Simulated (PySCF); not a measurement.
# From one method to the next for GaSe⁻, part 2 of 3

PySCF 2.14.0; each run moves one setting of the base script, with the edits that it forces. Earlier steps stand in the parts before.

### 3 CASSCF (ROHF)

Variant 1 changes step after the SCF: analyze → casscf; SCF type: UHF → ROHF; active space: none → 6 electrons in 8 orbitals.

Input file input.py:

```python
from pyscf import gto, scf, mcscf

mol = gto.M(
    atom='Ga 0 0 0; Se 0 0 2.42',
    basis='sbkjc',
    ecp={'Ga': 'sbkjc', 'Se': 'sbkjc'},
    charge=-1,
    spin=0,
    verbose=4,
)
mf = scf.ROHF(mol)
mf.kernel()
mc = mcscf.CASSCF(mf, 8, 6)
mc.kernel()
mc.analyze()
mf.dip_moment()
print('orbital energies (hartree):', mf.mo_energy[..., max(0, mol.nelec[1]-3):mol.nelec[0]+3].round(4))
```

On the command line:

```console
$ OMP_NUM_THREADS=1 python input.py
```

Log:

```text
[... 20 set-up lines left out, the same as in an earlier log ...]
******** <class 'pyscf.scf.rohf.ROHF'> ********
method = ROHF
[... 12 set-up lines left out, the same as in an earlier log ...]
num. doubly occ = 14  num. singly occ = 0
[... 1 set-up line left out, the same as in an earlier log ...]
init E= -256.852687396792

WARN: HOMO 0.307587227271176 >= LUMO 0.307587227271177

cycle= 1 E= -227.722957132685  delta_E= 29.1  |g|= 15.3  |ddm|= 15.2
  HOMO = -1.88910189051737  LUMO = -1.82548288567657  gap/eV = 1.73116
cycle= 2 E= -223.621918196182  delta_E=  4.1  |g|=   14  |ddm|= 17.1
  HOMO = -0.0925573072956336  LUMO = 0.109004097163946  gap/eV = 5.48477
cycle= 3 E= -265.247161752468  delta_E= -41.6  |g|= 2.35  |ddm|= 8.56
  HOMO = 0.0447097648908903  LUMO = 0.22293422556248  gap/eV = 4.84973
cycle= 4 E= -262.156666834163  delta_E= 3.09  |g|= 2.58  |ddm|= 3.87
  HOMO = -0.0571351478761368  LUMO = 0.160526083073681  gap/eV = 5.92286
cycle= 5 E= -266.242625866933  delta_E= -4.09  |g|= 0.939  |ddm|= 3.31
  HOMO = -0.117452731334265  LUMO = 0.222583122147462  gap/eV = 9.25285
cycle= 6 E= -266.378269654346  delta_E= -0.136  |g|= 0.12  |ddm|= 0.836
  HOMO = -0.0874770711720087  LUMO = 0.230179602111497  gap/eV = 8.64388
cycle= 7 E= -266.382020001851  delta_E= -0.00375  |g|= 0.0211  |ddm|= 0.179
  HOMO = -0.0944880467586408  LUMO = 0.227530862974916  gap/eV = 8.76258
cycle= 8 E= -266.382331122739  delta_E= -0.000311  |g|= 0.00604  |ddm|= 0.0382
  HOMO = -0.0932114544204353  LUMO = 0.227918185687013  gap/eV = 8.73838
cycle= 9 E= -266.382361585774  delta_E= -3.05e-05  |g|= 0.0022  |ddm|= 0.0153
  HOMO = -0.0928171459360313  LUMO = 0.227678082039078  gap/eV = 8.72112
cycle= 10 E= -266.382367161657  delta_E= -5.58e-06  |g|= 0.00079  |ddm|= 0.00567
  HOMO = -0.0928192356119218  LUMO = 0.22772318529589  gap/eV = 8.72240
cycle= 11 E= -266.382368506763  delta_E= -1.35e-06  |g|= 0.000134  |ddm|= 0.00462
  HOMO = -0.0927760388939474  LUMO = 0.22774878693222  gap/eV = 8.72192
cycle= 12 E= -266.382368530173  delta_E= -2.34e-08  |g|= 1.56e-05  |ddm|= 0.000619
  HOMO = -0.0927752771589555  LUMO = 0.227747500095063  gap/eV = 8.72187
cycle= 13 E= -266.38236853042  delta_E= -2.47e-10  |g|= 3.05e-06  |ddm|= 4.3e-05
  HOMO = -0.0927751950251843  LUMO = 0.227747471332232  gap/eV = 8.72187
Extra cycle  E= -266.382368530432  delta_E= -1.18e-11  |g|= 1.61e-06  |ddm|= 5.96e-06
converged SCF energy = -266.382368530432

******** <class 'pyscf.mcscf.mc1step.CASSCF'> ********
CAS (3e+3e, 8o), ncore = 11, nvir = 20
max_cycle_macro = 50
max_cycle_micro = 4
conv_tol = 1e-07
conv_tol_grad = None
orbital rotation max_stepsize = 0.02
orbital rotation threshold for CI restart = 0.01
augmented hessian ah_max_cycle = 30
augmented hessian ah_conv_tol = 1e-12
augmented hessian ah_linear dependence = 1e-14
augmented hessian ah_level shift = 1e-08
augmented hessian ah_start_tol = 2.5
augmented hessian ah_start_cycle = 3
augmented hessian ah_grad_trust_region = 3
kf_trust_region = 3
kf_interval = 4
ci_response_space = 4
ci_grad_trust_region = 3
with_dep4 0
natorb = False
canonicalization = True
sorting_mo_energy = False
ao2mo_level = 2
internal_rotation = False
******** <class 'pyscf.fci.direct_spin1.FCISolver'> ********
max. cycles = 50
conv_tol = 1e-08
davidson only = False
linear dependence = 1e-12
level shift = 0.001
max iter space = 12
nroots = 1
pspace_size = 400
spin = None
CASCI E = -266.404646823900  S^2 = 0.0000000
Set conv_tol_grad to 0.000316228
macro iter   1 ( 21 JK    4 micro), CASSCF E = -266.420747846998  dE = -1.61010231e-02  S^2 = 0.0000000
               |grad[o]|=0.0407  |grad[c]|=0.0165  |ddm|=0.0481  |maxRot[o]|=0.314
macro iter   2 ( 21 JK    4 micro), CASSCF E = -266.428822616814  dE = -8.07476982e-03  S^2 = 0.0000000
               |grad[o]|=0.0293  |grad[c]|=0.0133  |ddm|=0.0182  |maxRot[o]|=0.287
macro iter   3 ( 21 JK    4 micro), CASSCF E = -266.429959995586  dE = -1.13737877e-03  S^2 = 0.0000000
               |grad[o]|=0.00871  |grad[c]|=0.00724  |ddm|=0.0201  |maxRot[o]|=0.148
macro iter   4 ( 13 JK    4 micro), CASSCF E = -266.430107313091  dE = -1.47317505e-04  S^2 = 0.0000000
               |grad[o]|=0.00401  |grad[c]|=0.00352  |ddm|=0.00783  |maxRot[o]|=0.102
macro iter   5 ( 14 JK    4 micro), CASSCF E = -266.430164512709  dE = -5.71996175e-05  S^2 = 0.0000000
               |grad[o]|=0.00237  |grad[c]|=0.000645  |ddm|=0.00519  |maxRot[o]|=0.041
macro iter   6 ( 11 JK    3 micro), CASSCF E = -266.430167846895  dE = -3.33418660e-06  S^2 = 0.0000000
               |grad[o]|=0.000403  |grad[c]|=0.0001  |ddm|=0.00116  |maxRot[o]|=0.0142
macro iter   7 (  3 JK    1 micro), CASSCF E = -266.430167869772  dE = -2.28767476e-08  S^2 = 0.0000000
               |grad[o]|=6.28e-05  |grad[c]|=4.24e-05  |ddm|=2.9e-05  |maxRot[o]|=0.000831
1-step CASSCF converged in   7 macro (104 JK  24 micro) steps
CASSCF canonicalization
Density matrix diagonal elements [1.95012045 1.95457071 1.96127461 0.04524108 0.04167543 0.03468236
 0.00422202 0.00821333]
CASSCF energy = -266.430167869772
CASCI E = -266.430167869772  E(CI) = -5.44998796166828  S^2 = 0.0000000
Natural occ [1.96204663 1.95877855 1.95500499 0.04166489 0.04103324 0.03425766
 0.00387471 0.00333933]
Natural orbital (expansion on meta-Lowdin AOs) in CAS space
               #1        #2        #3        #4        #5
0 Ga 3s          0.00785   0.00000  -0.00000  -0.00000   0.00000
0 Ga 4s         -0.02668  -0.00000   0.00000   0.00000  -0.00000
0 Ga 5s         -0.03223  -0.00000   0.00000   0.00000  -0.00000
0 Ga 6s         -0.01142  -0.00000  -0.00000  -0.00000  -0.00000
0 Ga 3px         0.00000  -0.01509  -0.01894  -0.04098  -0.03291
0 Ga 3py         0.00000  -0.01826   0.01565   0.03386  -0.03983
0 Ga 3pz         0.04873   0.00000  -0.00000  -0.00000   0.00000
0 Ga 4px        -0.00000   0.28197   0.34224   0.61306   0.50410
0 Ga 4py        -0.00000   0.34126  -0.28278  -0.50654   0.61011
0 Ga 4pz        -0.49761  -0.00000   0.00000   0.00000  -0.00000
0 Ga 5px        -0.00000   0.03339   0.04147   0.14911   0.11461
0 Ga 5py        -0.00000   0.04041  -0.03427  -0.12320   0.13871
0 Ga 5pz        -0.16255  -0.00000  -0.00000   0.00000  -0.00000
0 Ga 6px        -0.00000   0.01508   0.01867   0.05845   0.04554
0 Ga 6py        -0.00000   0.01825  -0.01543  -0.04829   0.05511
0 Ga 6pz        -0.06208  -0.00000   0.00000  -0.00000  -0.00000
0 Ga 3dxy        0.00057   0.00000   0.00000   0.00000   0.00000
0 Ga 3dyz        0.00000  -0.02372   0.01879   0.00823  -0.00946
0 Ga 3dz^2       0.03507   0.00000  -0.00000   0.00000  -0.00000
0 Ga 3dxz        0.00000  -0.01960  -0.02275  -0.00996  -0.00782
0 Ga 3dx2-y2    -0.00011   0.00000   0.00000   0.00000  -0.00000
0 Ga 4dxy        0.00019   0.00000   0.00000   0.00000   0.00000
0 Ga 4dyz        0.00000  -0.00394   0.00292  -0.00473   0.00531
0 Ga 4dz^2       0.00465   0.00000   0.00000   0.00000  -0.00000
0 Ga 4dxz        0.00000  -0.00325  -0.00353   0.00573   0.00439
0 Ga 4dx2-y2    -0.00004  -0.00000   0.00000  -0.00000  -0.00000
0 Ga 5dxy        0.00018   0.00000   0.00000  -0.00000  -0.00000
0 Ga 5dyz       -0.00000   0.02433  -0.02059  -0.05592   0.06542
0 Ga 5dz^2      -0.01855  -0.00000   0.00000  -0.00000  -0.00000
0 Ga 5dxz       -0.00000   0.02010   0.02493   0.06768   0.05405
0 Ga 5dx2-y2    -0.00003   0.00000  -0.00000  -0.00000   0.00000
1 Se 4s          0.01468   0.00000  -0.00000  -0.00000   0.00000
1 Se 5s          0.09350   0.00000   0.00000   0.00000   0.00000
1 Se 4px        -0.00000   0.55078   0.66546  -0.38283  -0.31612
1 Se 4py        -0.00000   0.66661  -0.54984   0.31631  -0.38260
1 Se 4pz         0.82832   0.00000  -0.00000   0.00000  -0.00000
1 Se 5px        -0.00000   0.14308   0.17532   0.19963   0.17989
1 Se 5py        -0.00000   0.17317  -0.14486  -0.16494   0.21773
1 Se 5pz         0.14534   0.00000   0.00000  -0.00000  -0.00000
               #6        #7        #8
0 Ga 3s         -0.02770  -0.00586   0.00000
0 Ga 4s          0.18549  -0.08229   0.00000
0 Ga 5s          0.17700   0.12542  -0.00000
0 Ga 6s          0.04001   0.04116  -0.00000
0 Ga 3px        -0.00000  -0.00000  -0.03544
0 Ga 3py        -0.00000  -0.00000   0.02929
0 Ga 3pz        -0.06453  -0.03246   0.00000
0 Ga 4px         0.00000   0.00000   0.16343
0 Ga 4py         0.00000  -0.00000  -0.13503
0 Ga 4pz         0.59092  -0.14714  -0.00000
0 Ga 5px        -0.00000  -0.00000   0.29338
0 Ga 5py        -0.00000   0.00000  -0.24241
0 Ga 5pz         0.42996   0.42496  -0.00000
0 Ga 6px         0.00000  -0.00000   0.09041
0 Ga 6py         0.00000   0.00000  -0.07470
0 Ga 6pz         0.15295   0.12799  -0.00000
0 Ga 3dxy       -0.00014  -0.00084  -0.00000
0 Ga 3dyz        0.00000  -0.00000   0.02389
0 Ga 3dz^2       0.02605  -0.08100  -0.00000
0 Ga 3dxz        0.00000   0.00000  -0.02892
0 Ga 3dx2-y2     0.00003   0.00016   0.00000
0 Ga 4dxy        0.00005   0.00001  -0.00000
0 Ga 4dyz       -0.00000   0.00000  -0.01012
0 Ga 4dz^2       0.02620   0.02057   0.00000
0 Ga 4dxz       -0.00000   0.00000   0.01225
0 Ga 4dx2-y2    -0.00001  -0.00000  -0.00000
0 Ga 5dxy        0.00046   0.00346   0.00000
0 Ga 5dyz        0.00000   0.00000  -0.10120
0 Ga 5dz^2       0.09015   0.25237   0.00000
0 Ga 5dxz        0.00000  -0.00000   0.12248
0 Ga 5dx2-y2    -0.00009  -0.00066  -0.00000
1 Se 4s         -0.26150   0.00158  -0.00000
1 Se 5s         -0.19084   0.19415  -0.00000
1 Se 4px        -0.00000   0.00000   0.06569
1 Se 4py        -0.00000   0.00000  -0.05427
1 Se 4pz         0.50367  -0.14260   0.00000
1 Se 5px         0.00000  -0.00000  -0.67214
1 Se 5py         0.00000  -0.00000   0.55535
1 Se 5pz        -0.04807   0.79207   0.00000
<mo_coeff-mcscf|mo_coeff-hf>  1      1        0.99999939
<mo_coeff-mcscf|mo_coeff-hf>  2      3        0.99999910
<mo_coeff-mcscf|mo_coeff-hf>  3      2        0.99999797
<mo_coeff-mcscf|mo_coeff-hf>  4      4        0.99999407
<mo_coeff-mcscf|mo_coeff-hf>  5      5        0.99999996
<mo_coeff-mcscf|mo_coeff-hf>  6      6        0.99999258
<mo_coeff-mcscf|mo_coeff-hf>  7      9        0.99978891
<mo_coeff-mcscf|mo_coeff-hf>  8      8        0.99999824
<mo_coeff-mcscf|mo_coeff-hf>  9      7        0.99999966
<mo_coeff-mcscf|mo_coeff-hf>  10     10       0.97672951
<mo_coeff-mcscf|mo_coeff-hf>  11     11       0.90963895
<mo_coeff-mcscf|mo_coeff-hf>  11     14       0.41183843
<mo_coeff-mcscf|mo_coeff-hf>  12     12       0.99991376
<mo_coeff-mcscf|mo_coeff-hf>  13     13       0.99934157
<mo_coeff-mcscf|mo_coeff-hf>  14     14       0.89534738
<mo_coeff-mcscf|mo_coeff-hf>  15     15       0.83907722
<mo_coeff-mcscf|mo_coeff-hf>  15     23      -0.45117387
<mo_coeff-mcscf|mo_coeff-hf>  16     16       0.94099490
<mo_coeff-mcscf|mo_coeff-hf>  17     17       0.75735060
<mo_coeff-mcscf|mo_coeff-hf>  17     24      -0.62032887
<mo_coeff-mcscf|mo_coeff-hf>  18     18       0.93384080
<mo_coeff-mcscf|mo_coeff-hf>  19     19       0.86771495
<mo_coeff-mcscf|mo_coeff-hf>  19     22       0.46269989
<mo_coeff-mcscf|mo_coeff-hf>  20     15       0.53326887
<mo_coeff-mcscf|mo_coeff-hf>  20     20       0.59035483
<mo_coeff-mcscf|mo_coeff-hf>  20     23       0.60481633
<mo_coeff-mcscf|mo_coeff-hf>  21     17       0.63426156
<mo_coeff-mcscf|mo_coeff-hf>  21     24       0.72917255
<mo_coeff-mcscf|mo_coeff-hf>  22     19      -0.47078120
<mo_coeff-mcscf|mo_coeff-hf>  22     22       0.83287231
<mo_coeff-mcscf|mo_coeff-hf>  23     21       0.93223173
<mo_coeff-mcscf|mo_coeff-hf>  24     20       0.75105023
<mo_coeff-mcscf|mo_coeff-hf>  24     23      -0.65407086
<mo_coeff-mcscf|mo_coeff-hf>  25     27       0.97671399
<mo_coeff-mcscf|mo_coeff-hf>  26     26       0.99997916
<mo_coeff-mcscf|mo_coeff-hf>  27     25       0.99999993
<mo_coeff-mcscf|mo_coeff-hf>  28     28       0.99682353
<mo_coeff-mcscf|mo_coeff-hf>  29     29       0.97175838
<mo_coeff-mcscf|mo_coeff-hf>  30     31       0.99998923
<mo_coeff-mcscf|mo_coeff-hf>  31     30       0.99998399
<mo_coeff-mcscf|mo_coeff-hf>  32     32       0.99927648
<mo_coeff-mcscf|mo_coeff-hf>  33     33       0.99858821
<mo_coeff-mcscf|mo_coeff-hf>  34     35       0.99999983
<mo_coeff-mcscf|mo_coeff-hf>  35     34       0.99999994
<mo_coeff-mcscf|mo_coeff-hf>  36     36       0.99989167
<mo_coeff-mcscf|mo_coeff-hf>  37     37       0.99998674
<mo_coeff-mcscf|mo_coeff-hf>  38     38       0.99982188
<mo_coeff-mcscf|mo_coeff-hf>  39     39       0.99999775
** Largest CI components **
  [alpha occ-orbitals] [beta occ-orbitals]            CI coefficient
  [0 1 2]              [0 1 2]                        -0.963047736638
 ** Mulliken pop on meta-lowdin orthogonal AOs  **
 ** Mulliken pop  **
pop of  0 Ga 3s           1.97298
pop of  0 Ga 4s           1.76303
pop of  0 Ga 5s           0.11214
pop of  0 Ga 6s           0.02634
pop of  0 Ga 3px          1.95032
pop of  0 Ga 3py          1.95032
pop of  0 Ga 3pz          1.95462
pop of  0 Ga 4px          0.41428
pop of  0 Ga 4py          0.41385
pop of  0 Ga 4pz          0.77777
pop of  0 Ga 5px          0.01174
pop of  0 Ga 5py          0.01155
pop of  0 Ga 5pz          0.06758
pop of  0 Ga 6px          0.04450
pop of  0 Ga 6py          0.04448
pop of  0 Ga 6pz          0.05160
pop of  0 Ga 3dxy         1.72221
pop of  0 Ga 3dyz         1.72345
pop of  0 Ga 3dz^2        1.72313
pop of  0 Ga 3dxz         1.72345
pop of  0 Ga 3dx2-y2      1.72221
pop of  0 Ga 4dxy         0.17911
pop of  0 Ga 4dyz         0.17824
pop of  0 Ga 4dz^2        0.17719
pop of  0 Ga 4dxz         0.17824
pop of  0 Ga 4dx2-y2      0.17911
pop of  0 Ga 5dxy         0.09868
pop of  0 Ga 5dyz         0.10119
pop of  0 Ga 5dz^2        0.09574
pop of  0 Ga 5dxz         0.10122
pop of  0 Ga 5dx2-y2      0.09868
pop of  1 Se 4s           1.76751
pop of  1 Se 5s           0.02963
pop of  1 Se 4px          1.47132
pop of  1 Se 4py          1.47279
pop of  1 Se 4pz          1.42769
pop of  1 Se 5px          0.10486
pop of  1 Se 5py          0.10404
pop of  1 Se 5pz          0.05324
 ** Mulliken atomic charges  **
charge of    0Ga =     -0.56891
charge of    1Se =     -0.43109
Mulliken spin population analysis on meta-Lowdin AOs:
 ** Mulliken pop on meta-lowdin orthogonal AOs  **
 ** Mulliken pop  **
pop of  0 Ga 3s           0.00000
pop of  0 Ga 4s           0.00000
pop of  0 Ga 5s          -0.00000
pop of  0 Ga 6s          -0.00000
pop of  0 Ga 3px          0.00000
pop of  0 Ga 3py          0.00000
pop of  0 Ga 3pz          0.00000
pop of  0 Ga 4px         -0.00000
pop of  0 Ga 4py         -0.00000
pop of  0 Ga 4pz         -0.00000
pop of  0 Ga 5px         -0.00000
pop of  0 Ga 5py         -0.00000
pop of  0 Ga 5pz          0.00000
pop of  0 Ga 6px         -0.00000
pop of  0 Ga 6py         -0.00000
pop of  0 Ga 6pz         -0.00000
pop of  0 Ga 3dxy         0.00000
pop of  0 Ga 3dyz        -0.00000
pop of  0 Ga 3dz^2       -0.00000
pop of  0 Ga 3dxz         0.00000
pop of  0 Ga 3dx2-y2      0.00000
pop of  0 Ga 4dxy         0.00000
pop of  0 Ga 4dyz        -0.00000
pop of  0 Ga 4dz^2       -0.00000
pop of  0 Ga 4dxz         0.00000
pop of  0 Ga 4dx2-y2      0.00000
pop of  0 Ga 5dxy        -0.00000
pop of  0 Ga 5dyz        -0.00000
pop of  0 Ga 5dz^2        0.00000
pop of  0 Ga 5dxz         0.00000
pop of  0 Ga 5dx2-y2     -0.00000
pop of  1 Se 4s          -0.00000
pop of  1 Se 5s          -0.00000
pop of  1 Se 4px          0.00000
pop of  1 Se 4py          0.00000
pop of  1 Se 4pz          0.00000
pop of  1 Se 5px          0.00000
pop of  1 Se 5py          0.00000
pop of  1 Se 5pz         -0.00000
 ** Mulliken atomic charges  **
charge of    0Ga =     21.00000
charge of    1Se =      6.00000
spop of 0 Ga 3s         0.00000
spop of 0 Ga 4s         0.00000
spop of 0 Ga 5s        -0.00000
spop of 0 Ga 6s        -0.00000
spop of 0 Ga 3px        0.00000
spop of 0 Ga 3py        0.00000
spop of 0 Ga 3pz        0.00000
spop of 0 Ga 4px       -0.00000
spop of 0 Ga 4py       -0.00000
spop of 0 Ga 4pz       -0.00000
spop of 0 Ga 5px       -0.00000
spop of 0 Ga 5py       -0.00000
spop of 0 Ga 5pz        0.00000
spop of 0 Ga 6px       -0.00000
spop of 0 Ga 6py       -0.00000
spop of 0 Ga 6pz       -0.00000
spop of 0 Ga 3dxy       0.00000
spop of 0 Ga 3dyz      -0.00000
spop of 0 Ga 3dz^2     -0.00000
spop of 0 Ga 3dxz       0.00000
spop of 0 Ga 3dx2-y2    0.00000
spop of 0 Ga 4dxy       0.00000
spop of 0 Ga 4dyz      -0.00000
spop of 0 Ga 4dz^2     -0.00000
spop of 0 Ga 4dxz       0.00000
spop of 0 Ga 4dx2-y2    0.00000
spop of 0 Ga 5dxy      -0.00000
spop of 0 Ga 5dyz      -0.00000
spop of 0 Ga 5dz^2      0.00000
spop of 0 Ga 5dxz       0.00000
spop of 0 Ga 5dx2-y2   -0.00000
spop of 1 Se 4s        -0.00000
spop of 1 Se 5s        -0.00000
spop of 1 Se 4px        0.00000
spop of 1 Se 4py        0.00000
spop of 1 Se 4pz        0.00000
spop of 1 Se 5px        0.00000
spop of 1 Se 5py        0.00000
spop of 1 Se 5pz       -0.00000
Mulliken atomic spins:
spin of  0Ga =      0.00000
spin of  1Se =      0.00000

WARN: System has nonzero charge -1; the dipole moment is origin-dependent.
Location of origin: [0. 0. 0.]

Dipole moment(X, Y, Z, Debye):  0.00000,  0.00000, -9.66623
orbital energies (hartree): [-0.0979 -0.0979 -0.0928  0.2277  0.2277  0.3109]
```

It took 5.2 s on 1 thread of Intel Xeon Platinum 8259CL at 2.50GHz, shared host.

Result: E(SCF) = -266.382369 Eh (no change), 13 cycles, E(CAS) − E(SCF) = -0.04780 Eh.

Natural occupations of the active orbitals: 1.96, 1.96, 1.96, 0.04, 0.04, 0.03, 0.00, 0.00. All lie within 0.1 of a whole number.

### 4 Frequency run

Variant 2 changes step after the SCF: analyze → frequency.

Input file input.py:

```python
from pyscf import gto, scf
from pyscf.hessian import thermo

mol = gto.M(
    atom='Ga 0 0 0; Se 0 0 2.42',
    basis='sbkjc',
    ecp={'Ga': 'sbkjc', 'Se': 'sbkjc'},
    charge=-1,
    spin=0,
    verbose=4,
)
mf = scf.UHF(mol)
mf.kernel()
hess = mf.Hessian().kernel()
print('wavenumber (cm^-1) =', thermo.harmonic_analysis(mol, hess)['freq_wavenumber'].round(1))
mf.dip_moment()
print('orbital energies (hartree):', [e[max(0, n-3):n+3].round(4) for e, n in zip(mf.mo_energy, mol.nelec)])
```

On the command line:

```console
$ OMP_NUM_THREADS=1 python input.py
```

Log:

```text
[... 36 set-up lines left out, the same as in an earlier log ...]
init E= -256.852687396792

[... the frontier-level lines of each cycle are left out ...]

cycle= 1 E= -227.76788671012  delta_E= 29.1  |g|= 10.8  |ddm|= 15.2
cycle= 2 E= -223.637050475396  delta_E= 4.13  |g|= 9.86  |ddm|= 17.1
cycle= 3 E= -265.251752283571  delta_E= -41.6  |g|= 1.64  |ddm|= 8.58
cycle= 4 E= -262.166824632803  delta_E= 3.08  |g|= 1.81  |ddm|= 3.89
cycle= 5 E= -266.246018958428  delta_E= -4.08  |g|= 0.655  |ddm|= 3.32
cycle= 6 E= -266.378237376977  delta_E= -0.132  |g|= 0.0857  |ddm|= 0.833
cycle= 7 E= -266.382017094732  delta_E= -0.00378  |g|= 0.0151  |ddm|= 0.178
cycle= 8 E= -266.382330908216  delta_E= -0.000314  |g|= 0.00443  |ddm|= 0.0379
cycle= 9 E= -266.38236167724  delta_E= -3.08e-05  |g|= 0.00157  |ddm|= 0.0154
cycle= 10 E= -266.382367171302  delta_E= -5.49e-06  |g|= 0.00056  |ddm|= 0.00558
cycle= 11 E= -266.38236850355  delta_E= -1.33e-06  |g|= 9.84e-05  |ddm|= 0.00453
cycle= 12 E= -266.382368529857  delta_E= -2.63e-08  |g|= 1.28e-05  |ddm|= 0.00066
cycle= 13 E= -266.382368530276  delta_E= -4.19e-10  |g|= 4.36e-06  |ddm|= 5.03e-05
Extra cycle  E= -266.38236853035  delta_E= -7.44e-11  |g|= 3.08e-06  |ddm|= 1.18e-05
converged SCF energy = -266.38236853035  <S^2> = 1.8817286e-09  2S+1 = 1
wavenumber (cm^-1) = [248.3]

WARN: System has nonzero charge -1; the dipole moment is origin-dependent.
Location of origin: [0. 0. 0.]

Dipole moment(X, Y, Z, Debye):  0.00000,  0.00000, -9.66623
orbital energies (hartree): [array([-0.0979, -0.0979, -0.0928,  0.2277,  0.2277,  0.3109]), array([-0.0979, -0.0979, -0.0928,  0.2277,  0.2277,  0.3109])]
```

Run time: 13 s. Hardware: 1 thread of Intel Xeon Platinum 8259CL at 2.50GHz, shared host.

This run: E(SCF) = -266.382369 Eh (no change), 13 cycles, wavenumbers 248 cm⁻¹.

The bond length is a typed value, not an optimised one, so the wavenumber is not that of the minimum.

### 5 SCF alone

Variant 3 changes step after the SCF: analyze → none.

Input file input.py:

```python
from pyscf import gto, scf

mol = gto.M(
    atom='Ga 0 0 0; Se 0 0 2.42',
    basis='sbkjc',
    ecp={'Ga': 'sbkjc', 'Se': 'sbkjc'},
    charge=-1,
    spin=0,
    verbose=4,
)
mf = scf.UHF(mol)
mf.kernel()
mf.dip_moment()
print('orbital energies (hartree):', [e[max(0, n-3):n+3].round(4) for e, n in zip(mf.mo_energy, mol.nelec)])
```

On the command line:

```console
$ OMP_NUM_THREADS=1 python input.py
```

Log:

```text
[... 36 set-up lines left out, the same as in an earlier log ...]
init E= -256.852687396792

[... the frontier-level lines of each cycle are left out ...]

cycle= 1 E= -227.76788671012  delta_E= 29.1  |g|= 10.8  |ddm|= 15.2
cycle= 2 E= -223.637050475396  delta_E= 4.13  |g|= 9.86  |ddm|= 17.1
cycle= 3 E= -265.251752283571  delta_E= -41.6  |g|= 1.64  |ddm|= 8.58
cycle= 4 E= -262.166824632803  delta_E= 3.08  |g|= 1.81  |ddm|= 3.89
cycle= 5 E= -266.246018958428  delta_E= -4.08  |g|= 0.655  |ddm|= 3.32
cycle= 6 E= -266.378237376977  delta_E= -0.132  |g|= 0.0857  |ddm|= 0.833
cycle= 7 E= -266.382017094732  delta_E= -0.00378  |g|= 0.0151  |ddm|= 0.178
cycle= 8 E= -266.382330908216  delta_E= -0.000314  |g|= 0.00443  |ddm|= 0.0379
cycle= 9 E= -266.38236167724  delta_E= -3.08e-05  |g|= 0.00157  |ddm|= 0.0154
cycle= 10 E= -266.382367171302  delta_E= -5.49e-06  |g|= 0.00056  |ddm|= 0.00558
cycle= 11 E= -266.38236850355  delta_E= -1.33e-06  |g|= 9.84e-05  |ddm|= 0.00453
cycle= 12 E= -266.382368529857  delta_E= -2.63e-08  |g|= 1.28e-05  |ddm|= 0.00066
cycle= 13 E= -266.382368530276  delta_E= -4.19e-10  |g|= 4.36e-06  |ddm|= 5.03e-05
Extra cycle  E= -266.38236853035  delta_E= -7.44e-11  |g|= 3.08e-06  |ddm|= 1.18e-05
converged SCF energy = -266.38236853035  <S^2> = 1.8817286e-09  2S+1 = 1

WARN: System has nonzero charge -1; the dipole moment is origin-dependent.
Location of origin: [0. 0. 0.]

Dipole moment(X, Y, Z, Debye):  0.00000,  0.00000, -9.66623
orbital energies (hartree): [array([-0.0979, -0.0979, -0.0928,  0.2277,  0.2277,  0.3109]), array([-0.0979, -0.0979, -0.0928,  0.2277,  0.2277,  0.3109])]
```

Run time: 1 s. Hardware: 1 thread of Intel Xeon Platinum 8259CL at 2.50GHz, shared host.

Outcome: E(SCF) = -266.382369 Eh (no change), 13 cycles.

(Part 2 of 3 ends here.)
